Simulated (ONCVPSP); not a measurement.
**An ONCV potential for Mo, from input to tests**

Task: generate the file, and judge it by its errors in other configurations, its logarithmic derivatives, its ghosts and its cutoff.

The numbers are computed with ONCVPSP 4.0.1.1 (patched build) (LDA (Perdew-Wang 92), scalar-relativistic, spin-unpolarised reference atom).

### 1 The design

Typed settings, in words:

```json
{"element": "molybdenum (Mo, Z = 42)", "type": "optimised norm-conserving Vanderbilt (ONCV)", "frozen core": "[Ar] 3d10", "valence charge": "14", "reference configuration": "4s2 4p6 4d5 5s1", "partial waves": "4s+5s: rc 1.55 bohr, ncon 4, nbas 8, qcut 6.2 1/bohr, 3 projectors, debl 0.4 Ha; 4p: rc 1.10 bohr, ncon 4, nbas 8, qcut 7.1 1/bohr, 2 projectors, debl 0.7 Ha; 4d: rc 2.30 bohr, ncon 4, nbas 8, qcut 5.5 1/bohr, 3 projectors, debl 3.5 Ha", "local potential": "polynomial inside 1.05 bohr (lpopt 5, dvloc0 0 Ha)", "core correction": "Teter function, fcfact 3.75, rcfact 1.75"}
```

The outer shells as boxes (Hund's rule for the drawing; the calculation is spin-unpolarised):

```
[Ar] core
3d [↑↓][↑↓][↑↓][↑↓][↑↓]
4s [↑↓]
4p [↑↓][↑↓][↑↓]
4d [↑ ][↑ ][↑ ][↑ ][↑ ]
5s [↑ ]
```

An earlier all-electron run gives the scale for the radii.

All-electron outer shells of the reference configuration (LDA (PZ), scalar-relativistic, ld1.x):

```tsv
shell	level (eV)	outermost node (bohr)	outermost maximum (bohr)
3d	-221.32	–	0.32
4s	-64.42	0.51	0.99
4p	-38.59	0.52	1.06
5s	-4.33	1.34	2.93
4d	-3.94	0.53	1.38
5p	-1.16	1.54	4.05
```

### 2 The generation run

The input, Mo.dat:

```
# ATOM AND REFERENCE CONFIGURATION
# atsym  z   nc   nv     iexc    psfile
  Mo 42.00    6    4  -001012      upf
#
#   n    l    f
    1    0    2.00
    2    0    2.00
    2    1    6.00
    3    0    2.00
    3    1    6.00
    3    2   10.00
    4    0    2.00
    4    1    6.00
    4    2    5.00
    5    0    1.00
#
# PSEUDOPOTENTIAL AND OPTIMIZATION
# lmax
    2
#
#   l,   rc,      ep,       ncon, nbas, qcut
    0    1.55    0.00    4    8    6.20
    1    1.10    0.00    4    8    7.10
    2    2.30    0.00    4    8    5.50
#
# LOCAL POTENTIAL
# lloc, lpopt,  rc(5),   dvloc0
    4    5    1.05    0.00
#
# VANDERBILT-KLEINMAN-BYLANDER PROJECTORs
# l, nproj, debl
    0    3    0.40
    1    2    0.70
    2    3    3.50
#
# MODEL CORE CHARGE
# icmod, fcfact, rcfact
    3    3.75    1.75
#
# LOG DERIVATIVE ANALYSIS
# epsh1, epsh2, depsh
   -4.00    5.00    0.02
#
# OUTPUT GRID
# rlmax, drl
    6.00    0.01
#
# TEST CONFIGURATIONS
# ncnf
    4
# nvcnf
#   n    l    f
    4
    4    0    2.00
    4    1    6.00
    4    2    5.00
    5    0    0.00
#
    4
    4    0    2.00
    4    1    6.00
    4    2    4.00
    5    0    0.00
#
    4
    4    0    2.00
    4    1    6.00
    4    2    3.00
    5    0    0.00
#
    4
    4    0    2.00
    4    1    6.00
    4    2    4.00
    5    0    2.00
#
```

Launch:

```sh
oncvpsp.x < Mo.dat > Mo.out
```

The output, Mo.out (without the consistency checks and plot data):

```text
ONCVPSP  (Optimized Norm-Conservinng Vanderbilt PSeudopotential)
scalar-relativistic version 4.0.1.1, modified

#   n    l    f        energy (Ha)
    1    0    2.00    -7.2745945E+02
    2    0    2.00    -1.0276783E+02
    2    1    6.00    -9.1942057E+01
    3    0    2.00    -1.7471346E+01
    3    1    6.00    -1.3923987E+01
    3    2   10.00    -8.1328390E+00
    4    0    2.00    -2.3675632E+00
    4    1    6.00    -1.4181508E+00
    4    2    5.00    -1.4452442E-01
    5    0    1.00    -1.5883059E-01

Reference configufation results
  iterations    26
  all-electron total energy (Ha)   -4.04441928D+03

Begin loop to  construct optimized pseudo wave functions
and semi-local pseudopoentials for all angular momenta

   Wellstate for l =  0  n =  6
     eigenvalue =   0.2412
     asymptotic potential =   0.7412
     half-point radius =  8.2891

Calculating optimized projector #   1

 for l=   0

    Fraction of norm inside rc  0.876786
    Optimizing pswf for qcut=   6.20 a_B^-1,  ecut=  19.24 Ha
    Residual kinetic energy error=  3.95D-04 Ha

    Energy error per electron        Cutoff
         Ha          eV             Ha
         0.01000     0.27211       13.37
         0.00100     0.02721       17.43
         0.00010     0.00272       48.37
         0.00001     0.00027       76.22

Calculating optimized projector #   2

 for l=   0

    Fraction of norm inside rc  0.038049
    Optimizing pswf for qcut=   6.20 a_B^-1,  ecut=  19.24 Ha
    Residual kinetic energy error=  1.30D-04 Ha

    Energy error per electron        Cutoff
         Ha          eV             Ha
         0.01000     0.27211        9.27
         0.00100     0.02721       15.41
         0.00010     0.00272       20.13
         0.00001     0.00027       49.13

Calculating optimized projector #   3

 for l=   0

    Fraction of norm inside rc  0.025657
    Optimizing pswf for qcut=   6.20 a_B^-1,  ecut=  19.24 Ha
    Residual kinetic energy error=  1.14D-04 Ha

    Energy error per electron        Cutoff
         Ha          eV             Ha
         0.01000     0.27211        8.29
         0.00100     0.02721       15.14
         0.00010     0.00272       19.71
         0.00001     0.00027       35.49

WARNING wellstate: negative energy specified for n= 5 l=  1
WARNING scattering state with energy  0.25000000
WARNING will be used for the first projector

   Wellstate for l =  1  n =  5
     eigenvalue =   0.2500
     asymptotic potential =   0.7500
     half-point radius =  3.9729

Calculating optimized projector #   1

 for l=   1

    Fraction of norm inside rc  0.414294
    Optimizing pswf for qcut=   7.09 a_B^-1,  ecut=  25.16 Ha
    Residual kinetic energy error=  3.74D-03 Ha

    Energy error per electron        Cutoff
         Ha          eV             Ha
         0.01000     0.27211       20.83
         0.00100     0.02721       48.33
         0.00010     0.00272      147.20
         0.00001     0.00027      172.03

Calculating optimized projector #   2

 for l=   1

    Fraction of norm inside rc  0.058285
    Optimizing pswf for qcut=   7.09 a_B^-1,  ecut=  25.16 Ha
    Residual kinetic energy error=  1.10D-03 Ha

    Energy error per electron        Cutoff
         Ha          eV             Ha
         0.01000     0.27211        8.80
         0.00100     0.02721       26.01
         0.00010     0.00272      182.35
         0.00001     0.00027      225.64

   Wellstate for l =  2  n =  7
     eigenvalue =   3.3555
     asymptotic potential =   3.8555
     half-point radius =  4.1579

   Wellstate for l =  2  n =  8
     eigenvalue =   6.8555
     asymptotic potential =   7.3555
     half-point radius =  3.6628

Calculating optimized projector #   1

 for l=   2

    Fraction of norm inside rc  0.701535
    Optimizing pswf for qcut=   5.51 a_B^-1,  ecut=  15.16 Ha
    Residual kinetic energy error=  9.12D-05 Ha

    Energy error per electron        Cutoff
         Ha          eV             Ha
         0.01000     0.27211       10.31
         0.00100     0.02721       12.91
         0.00010     0.00272       15.07
         0.00001     0.00027       41.33

Calculating optimized projector #   2

 for l=   2

    Fraction of norm inside rc  0.181312
    Optimizing pswf for qcut=   5.51 a_B^-1,  ecut=  15.16 Ha
    Residual kinetic energy error=  3.35D-03 Ha

    Energy error per electron        Cutoff
         Ha          eV             Ha
         0.01000     0.27211       13.59
         0.00100     0.02721       22.08
         0.00010     0.00272       53.83
         0.00001     0.00027       62.09

Calculating optimized projector #   3

 for l=   2

    Fraction of norm inside rc  0.148615
    Optimizing pswf for qcut=   5.51 a_B^-1,  ecut=  15.16 Ha
    Residual kinetic energy error=  3.30D-02 Ha

    Energy error per electron        Cutoff
         Ha          eV             Ha
         0.01000     0.27211       17.59
         0.00100     0.02721       39.05
         0.00010     0.00272       67.09
         0.00001     0.00027       74.75

Construct Vanderbilt / Kleinmman-Bylander projectors

B matrix Hermiticity error, ll=   0
   1   2    1.9608E-04
   1   3   -1.9284E-04
   2   3    8.9802E-06

  Orthonormal projector coefficients -1.1797E+02  1.3504E+01  2.1334E+00

B matrix Hermiticity error, ll=   1
   1   2    1.7814E-04

  Orthonormal projector coefficients  1.7301E+01  5.1615E+00

B matrix Hermiticity error, ll=   2
   1   2    1.6774E-04
   1   3   -3.0690E-04
   2   3    2.2644E-04

  Orthonormal projector coefficients  5.1905E+00 -2.6556E+00 -1.3872E+00

Model core correction analysis
  based on d2Exc/dn_idn_j

d2excae - all-electron derivatives

   -3.098014D-02   -2.789254D-02   -1.466273D-02   -2.030657D-03
   -2.789270D-02   -2.643146D-02   -1.604415D-02   -2.748022D-03
   -1.466295D-02   -1.604426D-02   -1.691805D-02   -1.103924D-02
   -2.030663D-03   -2.747903D-03   -1.103537D-02   -2.519531D-02

d2excps - pseudofunction derivatives with no core correction

   -4.114837D-02   -3.378117D-02   -1.543572D-02   -2.909024D-03
   -3.378197D-02   -3.135203D-02   -1.731759D-02   -3.172225D-03
   -1.543607D-02   -1.731776D-02   -1.805556D-02   -1.109556D-02
   -2.909263D-03   -3.172138D-03   -1.109169D-02   -2.526683D-02

rms 2nd derivative error    3.576065E-03

rmatch, rhocmatch    0.7621   10.7704

Teter function model core charge with specified parameters

d2excps - pseudofunction derivatives with core correction

   -2.597064D-02   -2.370971D-02   -1.238428D-02   -1.880187D-03
   -2.370971D-02   -2.348996D-02   -1.458891D-02   -2.580612D-03
   -1.238428D-02   -1.458888D-02   -1.684698D-02   -1.094908D-02
   -1.880166D-03   -2.580478D-03   -1.094521D-02   -2.518448D-02

rms 2nd derivative error    2.284229E-03

Pseudoatom total energy  -68.359637

Diagnostic tests using Vanderbilt-Kleinman-Bylander pseudopotentials
  1 or more projectors used as specified by nproj input data

   l    rcore       rmatch      e in        delta e   norm test  slope test

   0   1.5529045   1.6000541  -2.3675632  -0.0000025   1.0001479   1.0001511
   0   1.5529045   1.6000541  -0.1588306   0.0000040   1.0000513   1.0000454
   0   1.5529045   1.6000541   0.2411694   0.0000213   1.0003374   1.0003374

   1   1.1042308   1.1377576  -1.4181508  -0.0000143   1.0001284   1.0002279
   1   1.1042308   1.1377576   0.2500000   0.0000245   1.0003730   1.0003730

   2   2.3046845   2.3746597  -0.1445244  -0.0000009   1.0000105   1.0000130
   2   2.3046845   2.3746597   3.3554756   0.0000153   1.0002102   1.0002102
   2   2.3046845   2.3746597   6.8554756   0.0001902   1.0001722   1.0001722

 Testing for bound ghosts
   n   l    E NL Schr. Eq   E Basis Diag.   E Cutoff

       0                      -56.516628    145.08  WARNING - GHOST(-)
   1   0       -2.367566       -2.367561    145.08
   2   0       -0.158827       -0.039551    145.08

   2   1       -1.418165       -1.412337    247.02

   3   2       -0.144525       -0.143246     83.45

 Testing for highly-localized positive-energy ghosts
       l    <radius>/rc     E Basis Diag.   E Cutoff

       0        0.258105       13.738002    145.08  WARNING - GHOST(+)

Test configuration 0

   n   l     f        eae           eps        diff
   1   0  2.0000 -727.45945105
   2   0  2.0000 -102.76783304
   2   1  6.0000  -91.94205732
   3   0  2.0000  -17.47134622
   3   1  6.0000  -13.92398728
   3   2 10.0000   -8.13283902
   4   0  2.0000   -2.36756320   -2.36756574   -2.53D-06
   4   1  6.0000   -1.41815083   -1.41816509   -1.43D-05
   4   2  5.0000   -0.14452442   -0.14452528   -8.67D-07
   5   0  1.0000   -0.15883059   -0.15882658    4.01D-06

    Total energies and differences
      AE_ref= -4.04441928D+03  AE_tst= -4.04441928D+03  dif=  0.00D+00
      PS_ref= -6.83596369D+01  PS_tst= -6.83596369D+01  dif=  3.98D-13
      PSP excitation error= -3.98D-13

Test configuration 1

   n   l     f        eae           eps        diff
   1   0  2.0000 -727.71109662
   2   0  2.0000 -103.01559804
   2   1  6.0000  -92.19009425
   3   0  2.0000  -17.72022249
   3   1  6.0000  -14.17284827
   3   2 10.0000   -8.38138147
   4   0  2.0000   -2.61900844   -2.62032578   -1.32D-03
   4   1  6.0000   -1.67066801   -1.67123541   -5.67D-04
   4   2  5.0000   -0.39170803   -0.39182109   -1.13D-04

    Total energies and differences
      AE_ref= -4.04441928D+03  AE_tst= -4.04415550D+03  dif=  2.64D-01
      PS_ref= -6.83596369D+01  PS_tst= -6.80958197D+01  dif=  2.64D-01
      PSP excitation error= -3.35D-05

Test configuration 2

   n   l     f        eae           eps        diff
   1   0  2.0000 -728.14659595
   2   0  2.0000 -103.45544165
   2   1  6.0000  -92.62956631
   3   0  2.0000  -18.15775274
   3   1  6.0000  -14.61036340
   3   2 10.0000   -8.81934095
   4   0  2.0000   -3.04557726   -3.04564050   -6.32D-05
   4   1  6.0000   -2.09099591   -2.09091292    8.30D-05
   4   2  4.0000   -0.77384538   -0.77337808    4.67D-04

    Total energies and differences
      AE_ref= -4.04441928D+03  AE_tst= -4.04357849D+03  dif=  8.41D-01
      PS_ref= -6.83596369D+01  PS_tst= -6.75188872D+01  dif=  8.41D-01
      PSP excitation error=  4.19D-05

Test configuration 3

   n   l     f        eae           eps        diff
   1   0  2.0000 -728.66601074
   2   0  2.0000 -103.98161505
   2   1  6.0000  -93.15524050
   3   0  2.0000  -18.67785828
   3   1  6.0000  -15.13042483
   3   2 10.0000   -9.34027545
   4   0  2.0000   -3.54196536   -3.53899280    2.97D-03
   4   1  6.0000   -2.57763578   -2.57536983    2.27D-03
   4   2  3.0000   -1.21686539   -1.21402735    2.84D-03

    Total energies and differences
      AE_ref= -4.04441928D+03  AE_tst= -4.04258764D+03  dif=  1.83D+00
      PS_ref= -6.83596369D+01  PS_tst= -6.65294609D+01  dif=  1.83D+00
      PSP excitation error=  1.46D-03

Test configuration 4

   n   l     f        eae           eps        diff
   1   0  2.0000 -727.56111573
   2   0  2.0000 -102.87695370
   2   1  6.0000  -92.05059676
   3   0  2.0000  -17.57834380
   3   1  6.0000  -14.03100008
   3   2 10.0000   -8.24046654
   4   0  2.0000   -2.46656488   -2.46404426    2.52D-03
   4   1  6.0000   -1.51224588   -1.51109331    1.15D-03
   4   2  4.0000   -0.21308219   -0.21260749    4.75D-04
   5   0  2.0000   -0.18646393   -0.18651631   -5.24D-05

    Total energies and differences
      AE_ref= -4.04441928D+03  AE_tst= -4.04441398D+03  dif=  5.30D-03
      PS_ref= -6.83596369D+01  PS_tst= -6.83546130D+01  dif=  5.02D-03
      PSP excitation error=  2.81D-04
```

Run time: 7 s. Hardware: 1 thread of Neoverse-N1, shared host.

The projector energies used in the p channel were -1.418, 0.250 Ha; the program set a typed value aside.

All-electron and pseudo partial waves u(r) = r·R(r), from the program's wave files:

| r (bohr) | 4d AE | 4d PS |
| --- | --- | --- |
| 0.115 | -0.1582 | 0.0021 |
| 0.230 | -0.3339 | 0.0160 |
| 0.345 | -0.2940 | 0.0511 |
| 0.460 | -0.1219 | 0.1124 |
| 0.575 | 0.0880 | 0.1991 |
| 0.690 | 0.2841 | 0.3048 |
| 0.805 | 0.4448 | 0.4192 |
| 0.920 | 0.5653 | 0.5304 |
| 1.035 | 0.6485 | 0.6275 |
| 1.150 | 0.7002 | 0.7025 |
| 1.265 | 0.7273 | 0.7512 |
| 1.380 | 0.7358 | 0.7731 |
| 1.495 | 0.7308 | 0.7711 |
| 1.610 | 0.7162 | 0.7508 |
| 1.725 | 0.6952 | 0.7191 |
| 1.840 | 0.6699 | 0.6829 |
| 1.955 | 0.6420 | 0.6471 |
| 2.070 | 0.6128 | 0.6140 |
| 2.185 | 0.5830 | 0.5831 |
| 2.300 | 0.5534 | 0.5534 |
| 2.415 | 0.5242 | 0.5242 |
| 2.530 | 0.4959 | 0.4959 |
| 2.645 | 0.4686 | 0.4686 |
| 2.760 | 0.4424 | 0.4424 |
| 2.875 | 0.4173 | 0.4173 |
| 2.990 | 0.3935 | 0.3935 |

Densities times 4π (e/bohr³); a dash where the program caps the true core:

| r (bohr) | pseudo valence | true core | model core |
| --- | --- | --- | --- |
| 0.115 | 2.385 | – | 39.45 |
| 0.345 | 4.368 | – | 32.64 |
| 0.575 | 8.044 | – | 22.19 |
| 0.805 | 10.66 | 7.062 | 12.2 |
| 1.035 | 9.629 | 0.7196 | 5.264 |
| 1.265 | 6.237 | 0.07576 | 1.691 |
| 1.495 | 3.45 | 0.008388 | 0.3623 |
| 1.725 | 1.811 | 0.000973 | 0.03867 |
| 1.955 | 0.9737 | 0.0001177 | 0.000289 |
| 2.185 | 0.5645 | 1.466e-05 | 0.0008268 |
| 2.415 | 0.3519 | 1.855e-06 | 0.0003521 |
| 2.645 | 0.2315 | 2e-07 | 1.565e-06 |
| 2.875 | 0.1585 | 0 | 3.683e-05 |

### 3 The configuration tests of the same run

Energies count from the reference configuration 4s2 4p6 4d5 5s1; the error is all-electron less pseudo.

| valence configuration | charge | ΔE all-electron (eV) | error AE − PS (meV) |
| --- | --- | --- | --- |
| 4s2 4p6 4d5 5s0 | +1 | 7.178 | -0.9 |
| 4s2 4p6 4d4 5s0 | +2 | 22.879 | +1.1 |
| 4s2 4p6 4d3 5s0 | +3 | 49.841 | +40 |
| 4s2 4p6 4d4 5s2 | 0 | 0.144 | +7.6 |

### 4 Logarithmic derivatives

Taken from the files of the generation run. The phase is arctan(r·R′/R) of the radial function R, unwrapped, with energies in Ha. A pole is an energy at which the radial function vanishes at the test radius. The pseudo phase is shifted by a multiple of π to meet the all-electron one at the reference energy. Levels narrower than the energy grid can be missing from the poles. The last column is the largest difference on the grid between −0.5 and +0.5 Ha.

| channel | radius (bohr) | reference (Ha) | poles AE | poles PS | window around the reference with phases within 0.05 rad (Ha) | largest difference near zero (rad) |
| --- | --- | --- | --- | --- | --- | --- |
| s | 1.57 | -0.16 | -1.46 | -1.46 | the whole range | 0.000 |
| p | 1.12 | -1.42 | 4.70 | 4.61 | the whole range | 0.000 |
| d | 2.33 | -0.14 | 0.28, 4.16 | 0.28, 4.16 | the whole range | 0.001 |

Phases (rad) along the scan:

| E (Ha) | d AE | d PS | s AE | s PS |
| --- | --- | --- | --- | --- |
| -3.98 | 1.389 | 1.389 | 0.897 | 0.898 |
| -3.50 | 1.374 | 1.374 | 0.474 | 0.474 |
| -3.02 | 1.355 | 1.355 | -0.501 | -0.501 |
| -2.54 | 1.329 | 1.328 | -1.167 | -1.167 |
| -2.06 | 1.291 | 1.291 | -1.420 | -1.420 |
| -1.58 | 1.229 | 1.228 | -1.546 | -1.547 |
| -1.10 | 1.100 | 1.100 | -1.629 | -1.629 |
| -0.62 | 0.626 | 0.625 | -1.694 | -1.694 |
| -0.14 | -1.134 | -1.134 | -1.756 | -1.756 |
| 0.34 | -1.602 | -1.603 | -1.823 | -1.823 |
| 0.82 | -1.824 | -1.825 | -1.906 | -1.906 |
| 1.30 | -2.214 | -2.217 | -2.023 | -2.023 |
| 1.78 | -3.554 | -3.560 | -2.213 | -2.213 |
| 2.26 | -4.311 | -4.312 | -2.565 | -2.565 |
| 2.74 | -4.515 | -4.515 | -3.175 | -3.175 |
| 3.22 | -4.609 | -4.609 | -3.778 | -3.778 |
| 3.70 | -4.668 | -4.668 | -4.122 | -4.122 |
| 4.18 | -4.715 | -4.715 | -4.305 | -4.305 |
| 4.66 | -4.758 | -4.758 | -4.413 | -4.413 |

### 5 Plane-wave cutoff and ghosts

From the same output: the cutoffs (Ha) at which the residual kinetic energy of the hardest occupied pseudo-wave falls to 1 and 0.1 mHa per electron are 48 Ha and 147 Ha.

The program's own ghost test: GHOST(-) flagged for s at -1537.9 eV; GHOST(+) flagged for s at 373.8 eV.

Cutoff (Ha) at which the first wave of each channel reaches a given error (Ha per electron):

| error | s | p | d |
| --- | --- | --- | --- |
| 1.0e-02 | 13.4 | 20.8 | 10.3 |
| 3.2e-03 | 15.5 | 26.1 | 11.6 |
| 1.0e-03 | 17.4 | 48.3 | 12.9 |
| 3.2e-04 | 20.7 | 98.0 | 14.0 |
| 1.0e-04 | 48.4 | 147.2 | 15.1 |
| 3.2e-05 | 69.5 | 161.7 | 26.3 |
| 1.0e-05 | 76.2 | 172.0 | 41.3 |

### 6 What came out

| quantity | value |
| --- | --- |
| cutoffs for 1 and 0.1 mHa per electron, occupied waves | 48 Ha and 147 Ha |
| bound ghosts | s at -1537.90 eV |
| GHOST(+) flags | s at 374 eV |
| largest test error (AE − PS) | +40 meV, for 4s2 4p6 4d3 5s0 |
| largest phase difference near zero energy, channels read | 0.001 rad |
| rms error of d²Exc/dn², without and with the model core | 3.58 and 2.28 mHa |
| projector energies reset by the program | p: -1.418, 0.250 Ha |

**Reading.** It has a bound ghost (s), a state that the atom doesn't have, and that rules the file out. By total energies transferability is fair: the largest error is 40 meV on 49.8 eV, for 4s2 4p6 4d3 5s0. That test lies far up in energy; among those under 40 eV, nearer to bonding, the largest error is 7.6 meV. It counts as hard, with 48 Ha needed at the looser tolerance. The tighter tolerance needs 147 Ha, and converged work needs a cutoff nearer that. At the looser tolerance the 4p wave is the slowest; 4s needs 17 Ha. Near zero energy the phases of the channels with partial waves agree within 0.001 rad. The program also flags highly localised states, GHOST(+) (s). These are tests on the free atom; a crystal test is still owed.
